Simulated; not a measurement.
# HfSn2Te6: further runs on a relaxed guess

This session takes a relaxed cell of HfSn2Te6 and sets out to see whether it has a gap, which orbitals make up the states near it and how charge is shared, tighten the relaxation and test it by its phonons.

Program: an electronic-structure code. Level of theory: DFT PBE, scalar-relativistic, plane waves, PAW. These are calculated values, not measurements.

1 further run of the same task is left out (set aside as unsound or not needed).

**1. Starting point**

It takes space group P-3m1 (No. 164, trigonal). Conventional cell: a = 4.091 Å, b = 4.091 Å, c = 21.407 Å, α = 90.00°, β = 90.00°, γ = 120.00°. Hf (site symmetry -3m) is surrounded by 6 Te at 2.92 Å. Sn (site symmetry 3m) has 6 Te at 2.97 Å as nearest neighbours. Te (site symmetry 3m) is surrounded by 3 Sn at 2.97 Å. Around Te (site symmetry 3m) lie 3 Hf at 2.92 Å.

Coordinates:

```
Hf Sn Te
1.0
     4.09102    0.00000    0.00000
    -2.04551    3.54292    0.00000
     0.00000    0.00000   21.40682
Hf Sn Te
1 2 6
Direct
  0.00000 0.00000 0.00000
  0.00000 0.00000 0.66264
  0.00000 0.00000 0.33736
  0.33333 0.66667 0.74672
  0.33333 0.66667 0.08040
  0.33333 0.66667 0.42179
  0.66667 0.33333 0.91960
  0.66667 0.33333 0.25328
  0.66667 0.33333 0.57821
```

The cell was relaxed beforehand at this level, from a generated guess; it is a trial structure. At a tolerance of 0.05 Å it has space group P-3m1 (No. 164); it has 34.47 Å³/atom, an uncorrected energy of -0.33 eV/atom over the elements.

**2. Bands, states and charges**

Contents of input.yaml:

```yaml
crystal:
  lattice:
    - [4.0910172947, -2.89e-08, 0.0]
    - [-2.0455086224, 3.542924919, 0.0]
    - [0.0, 0.0, 21.4068219]
  atoms:
    - { symbol: Hf, position: [0.0, 0.0, 0.0] }
    - { symbol: Sn, position: [0.0, 0.0, 0.66264] }
    - { symbol: Sn, position: [0.0, 0.0, 0.33736] }
    - { symbol: Te, position: [0.3333333333, 0.6666666667, 0.746717] }
    - { symbol: Te, position: [0.3333333333, 0.6666666667, 0.080401] }
    - { symbol: Te, position: [0.3333333333, 0.6666666667, 0.421787] }
    - { symbol: Te, position: [0.6666666667, 0.3333333333, 0.919599] }
    - { symbol: Te, position: [0.6666666667, 0.3333333333, 0.253283] }
    - { symbol: Te, position: [0.6666666667, 0.3333333333, 0.578213] }
basis:
  ecutwfc: 420
kpoints:
  mp_grid: { grid: [12, 12, 2] }
  band_path:
    path:
      - [[0.0, 0.0, 0.0], [0.5, 0.0, 0.0], [0.33333333, 0.33333333, 0.0], [0.0, 0.0, 0.0], [0.0, 0.0, 0.5], [0.5, 0.0, 0.5], [0.33333333, 0.33333333, 0.5], [0.0, 0.0, 0.5]]
      - [[0.5, 0.0, 0.5], [0.5, 0.0, 0.0]]
      - [[0.33333333, 0.33333333, 0.5], [0.33333333, 0.33333333, 0.0]]
    npoints: 14
hamiltonian:
  xc: pbe
scf:
  occupations: { method: gaussian, width: 0.1 }
  n_extra_bands: 22
output:
  forces: true
  stress: true
  eigenvalues: true
  populations: true
  dos: { projected: true, de: 0.02, nscf_kmesh: { grid: [15, 15, 3] } }
  bader: true
  write_density: true
  write_potential: true
  elf: true
  volumetric_format: npy
```

On the command line:

```bash
$ dft run input.yaml --threads 4 --pin off --max-ram 8192MiB --backend cpu --events-out ev --progress --plain --runs-dir out
```

Output:

```text
Warning: RAYON_NUM_THREADS=4 ignored (pool sized by the plan → 4); use --threads N
scf.n_extra_bands = 22 over 75 filled bands (N_el = 150.0): the run solves 97 bands
Engine: dft, aarch64-unknown-linux-gnu
Pseudopotentials: kind: paw
Pseudopotential: Hf, paw, valence charge 26, recommended cutoff 420 eV (normal), Hf.paw
Pseudopotential: Sn, paw, valence charge 14, recommended cutoff 420 eV (normal), Sn.paw
Pseudopotential: Te, paw, valence charge 16, recommended cutoff 420 eV (normal), Te.paw
Functional definition: PBE
  parameter kappa = 0.804
  parameter beta = 0.06672455060314922
  exchange = pbe_x(kappa = kappa, mu = beta*pi^2/3)
  correlation = pbe_c(beta = beta)
Crystal: 9 atoms, lattice volume = 310.274 Å³
Basis set: ecut = 420 eV, 6083 PW (Γ), exchange–correlation on 60×60×288 points (8 copies of the dense FFT grid, shifted against one another)
Bands: 97, of which v1, the nominal top of the filled ones, is band 75 counted from 1 (74 counted from 0)
Symmetry: 12 space group operations
Space group: P-3m1 (ITA 164), of the structure as read, at distance tolerance 6.8e-5 Å
k-points: 38 of 288
Non-local potential: Hf, projectors of the file, l = 0: 3, l = 1: 2, l = 2: 2, l = 3: 3
Non-local potential: Sn, projectors of the file, l = 0: 2, l = 1: 2, l = 2: 2, l = 3: 2
Non-local potential: Te, projectors of the file, l = 0: 2, l = 1: 2, l = 2: 2, l = 3: 2
PAW form: soft (Blöchl's): semilocal exchange-correlation on the pseudo side does not see the compensation charge
PAW one-centre angular grid: Hf, 590 points (default); XC on 64 Gauss nodes
PAW one-centre angular grid: Sn, 590 points (default); XC on 64 Gauss nodes
PAW one-centre angular grid: Te, 590 points (default); XC on 64 Gauss nodes
Initial density: superposition of atomic densities (neutral atoms: chi_scale 0, normalization atom), corrected by the library's trained network
Initial wavefunctions: pseudopotential atomic-orbital guess
Functional: x = pbe(κ = 0.804, μ = 0.2195149727645171), c = pbe(β = 0.06672455060314922)
SCF iter   1: F=—  HF=-69652.489279 eV  |F-HF|=—  |Δ(HF+E_count)|=         —  Δρ=1.75e-3  dr2=6.53e-2  ethr=1.77e-3  ⟨swp⟩=6.3  Hψ=14256  notcnv=0  defer=199
preconditioner: auto → LDOS  [metal: Δε(μ)=0.035 eV  Ē_g=10.870 eV  σ=0.100 eV  W_gap=0.19  n_scr=82 (ndim 8)  ℏωp=16.6 eV  f_vac=0.086  D(μ)=3.26/eV (n_scr^D=8)  β→1.0]
SCF iter   2: F=—  HF=-69652.487708 eV  |F-HF|=—  |Δ(HF+E_count)|=   1.57e-3  Δρ=9.91e-4  dr2=1.07e-2  ethr=4.35e-5  ⟨swp⟩=2.0  Hψ=5183  notcnv=0  defer=231
SCF iter   3: F=—  HF=-69652.485765 eV  |F-HF|=—  |Δ(HF+E_count)|=   1.94e-3  Δρ=4.92e-4  dr2=2.14e-3  ethr=7.12e-6  ⟨swp⟩=2.0  Hψ=5585  notcnv=0  defer=231
SCF iter   4: F=—  HF=-69652.485445 eV  |F-HF|=—  |Δ(HF+E_count)|=   3.20e-4  Δρ=1.68e-4  dr2=4.11e-4  ethr=1.43e-6  ⟨swp⟩=2.0  Hψ=5330  notcnv=0  defer=231
SCF iter   5: F=—  HF=-69652.485378 eV  |F-HF|=—  |Δ(HF+E_count)|=   6.70e-5  Δρ=3.87e-5  dr2=6.41e-6  ethr=2.74e-7  ⟨swp⟩=2.0  Hψ=4107  notcnv=0  defer=231
SCF iter   6: F=—  HF=-69652.485521 eV  |F-HF|=—  |Δ(HF+E_count)|=   1.42e-4  Δρ=1.46e-5  dr2=7.88e-7  ethr=4.27e-9  ⟨swp⟩=2.2  Hψ=5513  notcnv=0  defer=229
SCF iter   7: F=—  HF=-69652.485521 eV  |F-HF|=—  |Δ(HF+E_count)|=   4.80e-7  Δρ=5.96e-6  dr2=1.16e-7  ethr=6.67e-11  ⟨swp⟩=18.7  Hψ=30765  notcnv=0
SCF iter   8: F=-69652.485521 eV  HF=-69652.485521 eV  |F-HF|=6.87e-9  |Δ(HF+E_count)|=   2.10e-8  Δρ=1.59e-6  dr2=5.28e-9  ethr=6.67e-11  ⟨swp⟩=8.8  Hψ=21486  notcnv=0
SCF 1 converged in 8 iterations: F = -69652.485521 eV  dr2 = 5.28e-9
NSCF: frozen V_eff on 129 k-points
NSCF: frozen V_eff on 73 k-points
SCF converged after 8 iterations
Free energy (F): -69652.485521 eV
Harris-Foulkes:  -69652.485521 eV  (|F-HF|=6.87e-9)
Internal energy: -69652.469094 eV  (E = F + TS)
E sigma→0 (E₀):  -69652.477307 eV
Entropy (-TS):   -0.016427 eV (-1.825 meV/atom)
Fermi energy:    8.182592 eV
--- Per-component energies (eV) ---
  E_band       = -2104.919740
  E_kinetic    = 1872.725664
  E_local      = -21027.885453  (includes V_loc(G=0)·N_el)
  E_nonlocal   = -3168.712535
  E_hartree    = 11434.385802
  E_xc         = -1805.504973
  E_vxc        = -1076.368041  (∫ρ·V_xc dr)
  E_paw        = -43178.858263  (= ΣΔE_a)
  E_vpaw       = -1573.452181  (= ΣTr[D̂ρ^β])
  E_aug_tail   = -0.001053  (compensation charges beyond the density's cutoff)
  E_ewald      = -13778.618283
  E_smearing   = -0.016427  (= −TS)
  E_closure    = 0.000000  (closes the sum)
  Σ components = -69652.485521   (vs F -69652.485521, Δ=0.00e0)
--- Forces (eV/Å), atoms counted from 1 ---
  atom   1  Hf     0.00000000     0.00000000     0.00000000
  atom   2  Sn     0.00000000    -0.00000000     0.00006688
  atom   3  Sn    -0.00000000     0.00000000    -0.00006688
  atom   4  Te     0.00000000     0.00000000     0.00000487
  atom   5  Te     0.00000000    -0.00000000    -0.00115154
  atom   6  Te     0.00000000    -0.00000000     0.00114484
  atom   7  Te     0.00000000     0.00000000     0.00115154
  atom   8  Te    -0.00000000     0.00000000    -0.00000487
  atom   9  Te    -0.00000000     0.00000000    -0.00114484
  max |Σ_I F_I| component: 2.75e-18 eV/Å
--- Stress (GPa, compression-positive) ---
       -0.006531       0.000000       0.000000
        0.000000      -0.006531       0.000000
        0.000000       0.000000       0.018201
  P = ⅓ Tr σ = 0.0017 GPa (0.017 kbar)
--- Band table (eV; the first three rows and the last of 38) ---
  k-point 0: bands = ["-54.8863", "-28.1792", "-28.1792", "-28.1789", "-28.1789", "-28.1729", "-28.1729", "-28.1722", "-28.1722", "-28.1708", "-28.1704", "-28.1641", "-28.1641", "-28.1640", "-28.1640", "-28.1518", "-28.1518", "-28.1518", "-28.1518", "-28.1475", "-28.1475", "-28.0630", "-28.0630", "-28.0597", "-28.0597", "-28.0427", "-28.0427", "-28.0419", "-28.0419", "-28.0320", "-28.0316", "-23.4788", "-23.4707", "-23.4707", "-13.3287", "-13.3287", "-13.3287", "-13.3287", "-13.3004", "-13.3004", "-13.2997", "-13.2997", "-13.2997", "-13.2997", "-4.8788", "-4.8579", "-4.8573", "-4.8488", "-4.8488", "-4.8402", "-4.8402", "-4.0835", "-3.9912", "-3.5094", "-2.8648", "-2.7082", "-2.4637", "1.9888", "2.4360", "4.0024", "6.0055", "6.0055", "6.0881", "6.4697", "7.6749", "7.6749", "7.6806", "7.7262", "7.7262", "8.1172", "8.1172", "8.1995", "8.1995", "8.3405", "8.3405", "8.8056", "9.0655", "9.0655", "9.4685", "9.7175", "10.8481", "10.9710", "11.3778", "11.3778", "11.5102", "11.5102", "12.2659", "12.2659", "12.5548", "12.8082", "14.3545", "14.5340", "15.1975", "15.1975", "15.2326", "15.3267", "15.3267"]
  k-point 1: bands = ["-54.8863", "-28.1792", "-28.1792", "-28.1789", "-28.1789", "-28.1729", "-28.1729", "-28.1722", "-28.1722", "-28.1708", "-28.1703", "-28.1640", "-28.1640", "-28.1640", "-28.1640", "-28.1518", "-28.1518", "-28.1518", "-28.1518", "-28.1475", "-28.1475", "-28.0630", "-28.0630", "-28.0597", "-28.0597", "-28.0427", "-28.0427", "-28.0419", "-28.0419", "-28.0320", "-28.0316", "-23.4788", "-23.4707", "-23.4707", "-13.3287", "-13.3287", "-13.3287", "-13.3287", "-13.3004", "-13.3004", "-13.2997", "-13.2997", "-13.2997", "-13.2997", "-4.8788", "-4.8579", "-4.8573", "-4.8488", "-4.8488", "-4.8402", "-4.8402", "-4.0823", "-3.9932", "-3.5065", "-2.8853", "-2.6785", "-2.4752", "2.0030", "2.4118", "4.0355", "5.8511", "6.0055", "6.0055", "7.0242", "7.2234", "7.6741", "7.6741", "7.7274", "7.7274", "8.1116", "8.1116", "8.2074", "8.2074", "8.3378", "8.3378", "9.0655", "9.0655", "9.0913", "9.2985", "9.7131", "10.8671", "10.9583", "11.3828", "11.3828", "11.5040", "11.5040", "12.2673", "12.2673", "12.5549", "12.8233", "14.2609", "14.4819", "15.2480", "15.2480", "15.2498", "15.2498", "15.5048"]
  k-point 2: bands = ["-54.8863", "-28.1791", "-28.1790", "-28.1789", "-28.1787", "-28.1730", "-28.1729", "-28.1723", "-28.1722", "-28.1706", "-28.1702", "-28.1640", "-28.1640", "-28.1638", "-28.1638", "-28.1519", "-28.1519", "-28.1518", "-28.1518", "-28.1474", "-28.1474", "-28.0628", "-28.0628", "-28.0599", "-28.0595", "-28.0430", "-28.0429", "-28.0419", "-28.0418", "-28.0319", "-28.0315", "-23.4778", "-23.4741", "-23.4714", "-13.3297", "-13.3297", "-13.3275", "-13.3274", "-13.3006", "-13.3006", "-13.2996", "-13.2996", "-13.2995", "-13.2995", "-4.8785", "-4.8577", "-4.8569", "-4.8491", "-4.8488", "-4.8411", "-4.8400", "-4.0172", "-3.9251", "-3.4456", "-2.8156", "-2.6644", "-2.4450", "2.0037", "2.4183", "4.0707", "5.7431", "6.0275", "6.0955", "6.5414", "6.9746", "7.1916", "7.4346", "7.5018", "7.5428", "7.6441", "7.7825", "7.9280", "8.0152", "8.1631", "8.2614", "9.0829", "9.3067", "9.3779", "9.8057", "9.8232", "11.1420", "11.2612", "11.4831", "11.5237", "11.6487", "11.6897", "11.8010", "12.1858", "13.0895", "13.1617", "14.3810", "14.4876", "14.6011", "14.7557", "15.0348", "15.3828", "15.5320"]
  k-point 37: bands = ["-54.8853", "-28.1778", "-28.1774", "-28.1773", "-28.1773", "-28.1737", "-28.1732", "-28.1732", "-28.1724", "-28.1688", "-28.1688", "-28.1624", "-28.1624", "-28.1622", "-28.1622", "-28.1525", "-28.1525", "-28.1524", "-28.1524", "-28.1457", "-28.1457", "-28.0618", "-28.0591", "-28.0591", "-28.0581", "-28.0436", "-28.0436", "-28.0428", "-28.0420", "-28.0298", "-28.0298", "-23.5053", "-23.5053", "-23.4620", "-13.3322", "-13.3322", "-13.3320", "-13.3320", "-13.3009", "-13.3009", "-13.3009", "-13.3009", "-13.2867", "-13.2867", "-4.8736", "-4.8649", "-4.8505", "-4.8505", "-4.8445", "-4.8445", "-4.8402", "-2.1703", "-2.1703", "-2.0880", "-2.0880", "-2.0728", "-2.0728", "0.8525", "0.8721", "4.0963", "4.3674", "4.3674", "4.6196", "4.6213", "4.6213", "4.7758", "4.7758", "4.7979", "5.8853", "6.1266", "6.1266", "6.6573", "6.6573", "7.2654", "7.2654", "8.4056", "8.9109", "9.5528", "10.2233", "10.2233", "11.5911", "11.5911", "11.8254", "11.8254", "12.4848", "12.7031", "12.7432", "12.7432", "13.6940", "14.7447", "14.7447", "14.8145", "15.4223", "15.5274", "15.7389", "15.7389", "15.8484"]
--- Löwdin populations: 9 sites ---
  site symbol       q [e]
     0     Hf     25.4846
     1     Sn     13.7629
     2     Sn     13.7629
     3     Te     16.0693
     4     Te     16.1709
     5     Te     16.0585
     6     Te     16.1709
     7     Te     16.0693
     8     Te     16.0585
  spilling = 0.002615 (of n_electrons = 150.000000)
--- Bader charges: 9 sites ---
  site symbol  charge [e]  shift [e]
     0     Hf      1.7245     0.0002
     1     Sn      0.7786     0.0000
     2     Sn      0.7786     0.0000
     3     Te     -0.3955     0.0000
     4     Te     -0.8606     0.0001
     5     Te     -0.3847     0.0000
     6     Te     -0.8606     0.0001
     7     Te     -0.3955     0.0000
     8     Te     -0.3847     0.0000
  estimated error of the sums over rays = 6.2e-4 e
```

Wall time 94 s (4 threads of Arm Neoverse V2, shared host); peak memory 2.5 GiB.

By site:

| atom | Löwdin electrons | Bader charge (e) | Bader volume (Å³) |
| --- | --- | --- | --- |
| Hf1 | 25.48 | +1.72 | 16.1 |
| Sn2 | 13.76 | +0.78 | 21.4 |
| Sn3 | 13.76 | +0.78 | 21.4 |
| Te4 | 16.07 | -0.40 | 42.3 |
| Te5 | 16.17 | -0.86 | 43.6 |
| Te6 | 16.06 | -0.38 | 39.7 |
| Te7 | 16.17 | -0.86 | 43.6 |
| Te8 | 16.07 | -0.40 | 42.3 |
| Te9 | 16.06 | -0.38 | 39.7 |

The Löwdin counts miss 0.39 of the 150 electrons, which the atomic orbitals do not span, so they are no charges.

bands.tsv at the labelled points (eV, zero at the Fermi level; the bands nearest the Fermi level):

```
point  band 72  band 73  band 74  band 75  band 76  band 77  band 78  band 79
    Γ     0.02     0.02     0.16     0.16     0.62     0.88     0.88     1.29
    M    -1.19    -1.00    -0.58    -0.37    -0.37    -0.01     0.30     2.12
    K    -1.48    -1.48    -0.94    -0.94     0.20     0.76     1.36     2.06
    Γ     0.02     0.02     0.16     0.16     0.62     0.88     0.88     1.29
    A     0.03     0.03     0.15     0.15     0.88     0.88     0.91     1.12
    L    -1.19    -1.05    -0.59    -0.44    -0.37     0.14     0.23     2.12
    H    -1.52    -1.52    -0.92    -0.92     0.22     0.73     1.37     2.04
    A     0.03     0.03     0.15     0.15     0.88     0.88     0.91     1.12
    L    -1.19    -1.05    -0.59    -0.44    -0.37     0.14     0.23     2.12
    M    -1.19    -1.00    -0.58    -0.37    -0.37    -0.01     0.30     2.12
    H    -1.52    -1.52    -0.92    -0.92     0.22     0.73     1.37     2.04
    K    -1.48    -1.48    -0.94    -0.94     0.20     0.76     1.36     2.06
```

Counts of states by energy window (eV from the Fermi level), total and by projection:

```csv
from,to,total,Hf 5d,Sn 5s,Sn 5p,Te 5p
-7,-6,2.47,0.00,1.28,0.01,0.69
-6,-5,0.38,0.00,0.15,0.00,0.11
-5,-4,2.42,0.17,0.00,0.44,1.47
-4,-3,5.97,0.42,0.03,1.04,4.06
-3,-2,9.18,1.26,0.06,1.27,6.23
-2,-1,7.65,0.46,0.07,0.61,6.22
-1,0,6.76,0.17,0.09,0.23,6.11
0,1,4.15,1.02,0.64,0.08,2.22
1,2,3.31,1.56,0.30,0.06,1.26
2,3,2.68,2.04,0.00,0.09,0.33
3,4,9.27,1.31,0.02,3.48,2.70
4,5,8.28,0.69,0.01,2.48,2.34
5,6,5.13,0.22,0.01,0.28,0.69
```

A further 115 or so states lie below the table's range.

Density in a lattice plane of the grid's cell (edges 4.09 and 21.41 Å, at 0.000 of the third edge), which holds Hf and Sn.

Ten even steps from ' ' (0.01 e/Å³) to '@' (35.47 e/Å³):
```
            
            
            
            
            
            
--          
            
            
            
            
            
--          
            
            
            
            
            
            
@@..      ..
```
Columns run along the first of these edges and rows up along the second, over one cell in 6 and 20 even steps from the bottom left corner. Atoms in the plane (fractional): Hf at (0.00, 0.00), Sn at (0.00, 0.66), Sn at (0.00, 0.34).

ELF in the same plane.

Ten even steps from '0' (0.00) to '9' (0.75):
```
128882
038883
001210
005750
028782
335553
033133
347774
018981
000000
018981
347774
033133
335553
028782
005750
001210
038883
128882
991319
```
Columns run along the first of these edges and rows up along the second, over one cell in 6 and 20 even steps from the bottom left corner. Atoms in the plane (fractional): Hf at (0.00, 0.00), Sn at (0.00, 0.66), Sn at (0.00, 0.34).

Both are smooth fields of the valence electrons: close to the nuclei they are not physical.

Outside the cores ELF peaks at 0.79 beside Te, off the lines to its neighbours, 1.5 Å from Te; 0.73 on the Te–Hf line, 1.3 Å from Te; 0.69 on the Te–Sn line, 1.3 Å from Te.

**3. Changed: mp_grid.grid [18, 18, 3], spin_polarized true**

Contents of input.yaml:

```yaml
crystal:
  lattice:
    - [4.0910172947, -2.89e-08, 0.0]
    - [-2.0455086224, 3.542924919, 0.0]
    - [0.0, 0.0, 21.4068219]
  atoms:
    - { symbol: Hf, position: [0.0, 0.0, 0.0] }
    - { symbol: Sn, position: [0.0, 0.0, 0.66264] }
    - { symbol: Sn, position: [0.0, 0.0, 0.33736] }
    - { symbol: Te, position: [0.3333333333, 0.6666666667, 0.746717] }
    - { symbol: Te, position: [0.3333333333, 0.6666666667, 0.080401] }
    - { symbol: Te, position: [0.3333333333, 0.6666666667, 0.421787] }
    - { symbol: Te, position: [0.6666666667, 0.3333333333, 0.919599] }
    - { symbol: Te, position: [0.6666666667, 0.3333333333, 0.253283] }
    - { symbol: Te, position: [0.6666666667, 0.3333333333, 0.578213] }
basis:
  ecutwfc: 420
kpoints:
  mp_grid: { grid: [18, 18, 3] }
hamiltonian:
  xc: pbe
scf:
  occupations: { method: gaussian, width: 0.1 }
output:
  forces: true
  eigenvalues: true
  stress: true
magnetization:
  spin_polarized: true
```

On the command line:

```bash
$ dft run input.yaml --threads 4 --pin off --max-ram 8192MiB --backend cpu --events-out ev --progress --plain --runs-dir out
```

Output, shortened:

```text
Warning: RAYON_NUM_THREADS=4 ignored (pool sized by the plan → 4); use --threads N
[...]
[... 5 set-up lines as earlier in the session ...]
[...]
Crystal: 9 atoms, lattice volume = 310.274 Å³
[...]
  atom   5  Te    -0.00000000    -0.00000000    -0.00090117
  atom   6  Te    -0.00000000    -0.00000000    -0.00102882
  atom   7  Te     0.00000000     0.00000000     0.00090117
  atom   8  Te    -0.00000000     0.00000000     0.00002715
[...]
--- Stress (GPa, compression-positive) ---
        0.005000       0.000000       0.000000
        0.000000       0.005000       0.000000
        0.000000      -0.000000       0.009584
  P = ⅓ Tr σ = 0.0065 GPa (0.065 kbar)
--- Band table (eV; the first three rows and the last of 202) ---
[...]
```

Run time: 93 s. Hardware: 4 threads of Arm Neoverse V2, shared host; peak memory 3.3 GiB.

| run | ending | energy change | pressure (GPa) | gap (eV) | force (eV/Å) | cycles | time |
| --- | --- | --- | --- | --- | --- | --- | --- |
| step 2 | converged | 0 | 0.0 | 0.00 | 0.00 | 8 | 94 s |
| variant | converged | +0.2 meV/atom | 0.0 | 0.00 | 0.00 | 20 | 93 s |

With the changed k-point mesh and spin polarisation the energy stays within 0.5 meV/atom: no moment was seeded, so none could form, and both runs end non-magnetic.

[end of part 1 of 3]
